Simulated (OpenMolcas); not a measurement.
# Si2NH6Cl (SMILES N[SiH]([SiH3])Cl): a chain of runs

Aim: the energy (HF/ANO-R0), then a single-point energy (CASSCF(2,2)/ANO-R1), then an energy scan (CASPT2(2,2)/ANO-R1), then the energy along one coordinate (SC-NEVPT2(2,2)/ANO-R1), then an energy scan (MC-PDFT[tPBE](2,2)/ANO-R1) of Si2NH6Cl. 

Program for the calculation: OpenMolcas 26.06.

## Step 1: The molecule

Si2NH6Cl: 10 atoms, total charge 0, spin state singlet. SMILES: `N[SiH]([SiH3])Cl`. The shape is that of a PBE0-D4/def2-TZVP optimisation. This is one conformer, not always the lowest.

Bond lengths: N1–Si2 1.706 Å, Si2–Si3 2.336 Å, Si2–Cl4 2.083 Å, N1–H5 1.008 Å, N1–H6 1.008 Å, Si2–H7 1.482 Å, Si3–H8 1.486 Å, Si3–H9 1.489 Å, Si3–H10 1.488 Å. Some angles: N1–Si2–Si3 109.4°, N1–Si2–Cl4 114.5°, Si3–Si2–Cl4 106.1°, N1–Si2–H7 107.1°, Si3–Si2–H7 114.7°, Cl4–Si2–H7 105.1°, Si2–N1–H5 120.5°, Si2–N1–H6 120.3°, Si2–Si3–H8 110.2°, Si2–Si3–H9 108.8°.

## Step 2: The energy at HF/ANO-R0 (sfX2C) (run 1)

mol.xyz reads:

```xyz
10

N     -0.500400     1.640400    -0.476600
Si    -0.088700     0.024400    -0.834700
Si     0.678000    -1.030800     1.103600
Cl    -1.669600    -1.135800    -1.538400
H     -1.066800     1.857300     0.327900
H     -0.657600     2.302300    -1.220500
H      0.889100     0.060000    -1.948200
H      0.872200    -2.482600     0.855100
H     -0.336100    -0.853800     2.179500
H      1.962900    -0.432600     1.555400
```

step1.input reads:

```
&gateway
coord = mol.xyz
basis = ANO-R0
group = NoSym
&seward
&scf
prorbitals = 0
&localisation
occupied
freeze
pipek-mezey
&localisation
fileorb = $Project.LocOrb
virtual
pipek-mezey
```

The run is started by

```bash
$ export MOLCAS_MEM=1860
$ pymolcas step1.input > step1.log
```

What it wrote:

```text
--- Start Module: gateway ---
[...]
--- Stop Module: gateway /rc=_RC_ALL_IS_WELL_ ---
[...]
      Basis functions           38
[...]
       Convergence after  11 Iterations
[...]
::    Total SCF energy                              -1097.2791644779
[...]
      Total spin, S                                     0.0000000000
[...]
      Total electronic charge=   58.000000
      Total            charge=   -0.000000
[...]
      Dipole Moment (debye):
      Origin of the operator (angstrom)=   -0.4256   -0.4005   -0.4612
                   X= -1.0771E+00               Y=  2.4482E+00               Z= -2.7800E-01           Total=  2.6891E+00
      Quadrupole Moment (debye*angstrom):
[...]
--- Start Module: localisation ---
[...]
--- Stop Module: localisation /rc=_RC_ALL_IS_WELL_ ---
--- Start Module: localisation ---
[...]
--- Stop Module: localisation /rc=_RC_ALL_IS_WELL_ ---
[...]
```

Wall time 6 s (1 thread of Intel Xeon Platinum 8259CL at 2.50GHz (Skylake/Cascade Lake), shared host); peak memory 0.38 GiB.

## Step 3: The energy at CASSCF(2,2)/ANO-R1 (sfX2C, RICD fitting) (run 2)

mol.xyz is that of step 2.

step2.input reads:

```
&gateway
 coord=mol.xyz
 basis=ANO-R0
 group=NoSym

&seward

&rasscf
 fileorb=$CurrDir/step1.LocOrb
 alter=2
 1 17 29
 1 30 37
 spin=1
 nactel=2 0 0
 inactive=28
 ras2=2
 orblisting=Nothing
>>> COPY $Project.RunFile RUNFIL1
>>> COPY $Project.RasOrb INPORB

&gateway
 coord=mol.xyz
 basis=ANO-R1
 group=NoSym
 ricd

&seward
>>> COPY $Project.RunFile RUNFIL2

&expbas

&rasscf
 fileorb=$Project.ExpOrb
 spin=1
 nactel=2 0 0
 inactive=28
 ras2=2
 orblisting=Nothing
 orbappear=Compact
```

The run is started by

```bash
$ export MOLCAS_MEM=1860
$ pymolcas step2.input > step2.log
```

What it wrote:

```text
--- Start Module: gateway ---
[...]
      Basis functions           38
[...]
      Number of active orbitals                  2
[...]
      Spin quantum number                      0.0
[...]
      Active orbitals                            2
[...]
      Number of CSFs                             3
[...]
      Number of root(s) required                 1
[...]
      Convergence after 16 iterations
[...]
      printout of CI-coefficients larger than  0.05 for root  1
      energy=   -1097.292409
      conf/sym  11     Coeff  Weight
             1  20   0.99531 0.99065
             3  02  -0.09670 0.00935
      Natural orbitals and occupation numbers for root  1
      sym 1:   1.981300   0.018700
      ************************************************************************************************************************
      *                                                    Final results                                                     *
[...]
::    RASSCF root number  1 Total energy:  -1097.29240902
[...]
      Basis functions           98
[...]
      Convergence after 18 iterations
[...]
      Natural orbitals and occupation numbers for root  1
      sym 1:   1.983689   0.016311
      ************************************************************************************************************************
      *                                                    Final results                                                     *
[...]
::    RASSCF root number  1 Total energy:  -1098.10741652
[...]
      Total electronic charge=   58.000000
      Total            charge=   -0.000000
[...]
      Dipole Moment (debye):
      Origin of the operator (angstrom)=   -0.4256   -0.4005   -0.4612
                   X=  3.8504E-01               Y=  1.8553E+00               Z=  5.2815E-01           Total=  1.9671E+00
      Quadrupole Moment (debye*angstrom):
[...]
```

It took 21 s on 1 thread of Intel Xeon Platinum 8259CL at 2.50GHz (Skylake/Cascade Lake), shared host; peak memory 0.38 GiB.

## Step 4: The energy along one coordinate at CASPT2(2,2)/ANO-R1 (sfX2C, RICD fitting, ipea shift 0.25 Eh, pt2 variant SS) (run 3)

step3.input reads:

```
* ClH6NSi2 CASPT2
>>> COPY $CurrDir/step2.RasOrb $Project.RasOrb
>>> ForEach K in (1, 2, 3, 4, 5, 6, 7, 8, 9)

&GATEWAY
  Coord = $CurrDir/point$K.xyz
  Basis = ANO-R1
  Group = NoSym
  RICD

&SEWARD

&RASSCF
  FileOrb = $Project.RasOrb
  Spin = 1
  Nactel = 2 0 0
  Inactive = 28
  Ras2 = 2
  OrbListing = Nothing
  OrbAppear = Compact

&CASPT2
  Imaginary = 0.2
  Frozen = 16
>>> EndDo
```

The run is started by

```bash
$ export MOLCAS_MEM=1860
$ pymolcas step3.input > step3.log
```

What it wrote:

```text
[...]
      Basis functions           98
[...]
      Number of active orbitals                  2
[...]
      Spin quantum number                      0.0
[...]
      Active orbitals                            2
[...]
      Number of CSFs                             3
[...]
      Number of root(s) required                 1
[...]
      Convergence after 13 iterations
[...]
      printout of CI-coefficients larger than  0.05 for root  1
      energy=   -1098.095113
      conf/sym  11     Coeff  Weight
             1  20   0.99720 0.99441
             3  02  -0.07475 0.00559
      Natural orbitals and occupation numbers for root  1
      sym 1:   1.988824   0.011176
      ************************************************************************************************************************
      *                                                    Final results                                                     *
[...]
::    RASSCF root number  1 Total energy:  -1098.09511260
[...]
::    CASPT2 Root  1     Total energy:  -1098.58849583
[...]
      Convergence after 11 iterations
[...]
      Natural orbitals and occupation numbers for root  1
      sym 1:   1.983654   0.016346
      ************************************************************************************************************************
      *                                                    Final results                                                     *
[...]
      Convergence after 15 iterations
[...]
      Convergence after 18 iterations
[...]
      Convergence after 17 iterations
[...]
::    RASSCF root number  1 Total energy:  -1097.93792990
[...]
::    CASPT2 Root  1     Total energy:  -1098.41303617
[...]
      Convergence after 13 iterations
[...]
::    RASSCF root number  1 Total energy:  -1097.93536232
[...]
      Reference weight:           0.84102
[...]
::    CASPT2 Root  1     Total energy:  -1098.40752556
[...]
```

Run time: 2.3 min. Hardware: 1 thread of Intel Xeon Platinum 8259CL at 2.50GHz (Skylake/Cascade Lake), shared host; peak memory 0.091 GiB.

The scan, from its lowest point:

```tsv
H5–N1 (Å)	energy (kJ/mol)
0.907	32.1
1.008	0.0
1.108	16.5
1.259	83.9
1.461	196.7
1.713	323.8
2.015	429.5
2.418	492.8
3.023	507.3
```

## Step 5: An energy scan at SC-NEVPT2(2,2)/ANO-R1 (sfX2C, RICD fitting, pt2 variant SC-NEVPT2) (run 4)

step4.input reads:

```
* ClH6NSi2 NEVPT2
>>> COPY $CurrDir/step2.RasOrb $Project.RasOrb
>>> ForEach K in (1, 2, 3, 4, 5, 6, 7, 8, 9)

&GATEWAY
 COORD = $CurrDir/point$K.xyz
 BASIS = ANO-R1
 GROUP = NoSym
 RICD

&SEWARD

&RASSCF
 FILEORB = $Project.RasOrb
 SPIN = 1
 NACTEL = 2 0 0
 INACTIVE = 28
 RAS2 = 2
 ORBLISTING = Nothing
 ORBAPPEAR = Compact

&CASPT2
 SC-NEVPT2
 FROZEN = 16
>>> EndDo
```

The run is started by

```bash
$ export MOLCAS_MEM=1860
$ pymolcas step4.input > step4.log
```

What it wrote:

```text
--- Start Module: gateway ---
[...]
      Basis functions           98
[...]
      Number of active orbitals                  2
[...]
      Spin quantum number                      0.0
[...]
      Active orbitals                            2
[...]
      Number of CSFs                             3
[...]
      Number of root(s) required                 1
[...]
      Convergence after 13 iterations
[...]
      printout of CI-coefficients larger than  0.05 for root  1
      energy=   -1098.095113
      conf/sym  11     Coeff  Weight
             1  20   0.99720 0.99441
             3  02  -0.07475 0.00559
      Natural orbitals and occupation numbers for root  1
      sym 1:   1.988824   0.011176
      ************************************************************************************************************************
      *                                                    Final results                                                     *
[...]
::    RASSCF root number  1 Total energy:  -1098.09511260
[...]
::    SC-NEVPT2 Root  1     Total energy:  -1098.58618200
[...]
      Convergence after 11 iterations
[...]
      Natural orbitals and occupation numbers for root  1
      sym 1:   1.983654   0.016346
      ************************************************************************************************************************
      *                                                    Final results                                                     *
[...]
      Convergence after 15 iterations
[...]
      Convergence after 18 iterations
[...]
      Convergence after 17 iterations
[...]
::    RASSCF root number  1 Total energy:  -1097.93792990
[...]
::    SC-NEVPT2 Root  1     Total energy:  -1098.40970691
[...]
      Convergence after 13 iterations
[...]
::    RASSCF root number  1 Total energy:  -1097.93536232
[...]
::    SC-NEVPT2 Root  1     Total energy:  -1098.40451785
[...]
```

Run time: 2.2 min. Hardware: 1 thread of Intel Xeon Platinum 8259CL at 2.50GHz (Skylake/Cascade Lake), shared host; peak memory 0.091 GiB.

The scan, from its lowest point:

```tsv
H5–N1 (Å)	energy (kJ/mol)
0.907	33.9
1.008	0.0
1.108	15.0
1.259	80.8
1.461	193.5
1.713	323.2
2.015	432.8
2.418	497.2
3.023	510.9
```

## Step 6: The energy along one coordinate at MC-PDFT[tPBE](2,2)/ANO-R1 (sfX2C, RICD fitting) (run 5)

step5.input reads:

```
* ClH6NSi2 MC-PDFT
>>> COPY $CurrDir/step2.RasOrb $Project.RasOrb
>>> ForEach K in (1, 2, 3, 4, 5, 6, 7, 8, 9)

&GATEWAY
 COORD=$CurrDir/point$K.xyz
 BASIS=ANO-R1
 GROUP=NoSym
 RICD

&SEWARD

&RASSCF
 FILEORB=$Project.RasOrb
 SPIN=1
 NACTEL=2 0 0
 INACTIVE=28
 RAS2=2
 ORBLISTING=Nothing
 ORBAPPEAR=Compact

&MCPDFT
 KSDFT=T:PBE
>>> EndDo
```

The run is started by

```bash
$ export MOLCAS_MEM=1860
$ pymolcas step5.input > step5.log
```

What it wrote:

```text
--- Start Module: gateway ---
[...]
      Basis functions           98
[...]
      Number of active orbitals                  2
[...]
      Spin quantum number                      0.0
[...]
      Active orbitals                            2
[...]
      Number of CSFs                             3
[...]
      Number of root(s) required                 1
[...]
      Convergence after 13 iterations
[...]
      printout of CI-coefficients larger than  0.05 for root  1
      energy=   -1098.095113
      conf/sym  11     Coeff  Weight
             1  20   0.99720 0.99441
             3  02  -0.07475 0.00559
      Natural orbitals and occupation numbers for root  1
      sym 1:   1.988824   0.011176
      ************************************************************************************************************************
      *                                                    Final results                                                     *
[...]
::    RASSCF root number  1 Total energy:  -1098.09511260
[...]
::    MCPDFT root number  1 Total energy:  -1099.73725011
[...]
      Convergence after 11 iterations
[...]
      Natural orbitals and occupation numbers for root  1
      sym 1:   1.983654   0.016346
      ************************************************************************************************************************
      *                                                    Final results                                                     *
[...]
      Convergence after 15 iterations
[...]
      Convergence after 18 iterations
[...]
      Convergence after 17 iterations
[...]
::    RASSCF root number  1 Total energy:  -1097.93792990
[...]
::    MCPDFT root number  1 Total energy:  -1099.55441489
[...]
      Convergence after 13 iterations
[...]
::    RASSCF root number  1 Total energy:  -1097.93536232
[...]
::    MCPDFT root number  1 Total energy:  -1099.54839769
[...]
```

Run time: 2.4 min. Hardware: 1 thread of Intel Xeon Platinum 8259CL at 2.50GHz (Skylake/Cascade Lake), shared host; peak memory 0.091 GiB.

The scan, from its lowest point:

```tsv
H5–N1 (Å)	energy (kJ/mol)
0.907	33.1
1.008	0.0
1.108	15.1
1.259	80.5
1.461	192.5
1.713	323.6
2.015	439.4
2.418	513.1
3.023	528.9
```

## Step 7: Summary of results

| quantity | value |
| --- | --- |
| run 1, HF/ANO-R0: total energy | -1097.27916 Eh |
| run 1, HF/ANO-R0: dipole moment | 2.69 D |
| run 1, HF/ANO-R0: HOMO energy | -11.30 eV |
| run 1, HF/ANO-R0: LUMO energy | 2.69 eV |
| run 1, HF/ANO-R0: HOMO–LUMO gap | 14.00 eV |
| run 2, CASSCF(2,2)/ANO-R1: total energy | -1098.10742 Eh |
| run 2, CASSCF(2,2)/ANO-R1: dipole moment (CASSCF density) | 1.97 D |
| run 3, CASPT2(2,2)/ANO-R1: lowest energy of the scan | -1098.60074 Eh |
| run 4, SC-NEVPT2(2,2)/ANO-R1: lowest energy of the scan | -1098.59910 Eh |
| run 5, MC-PDFT[tPBE](2,2)/ANO-R1: lowest energy of the scan | -1099.74984 Eh |

What this shows: Mulliken charges (run 2, CASSCF(2,2)/ANO-R1) run from -0.50 on N1 to +0.31 on Si2; they depend strongly on the basis.
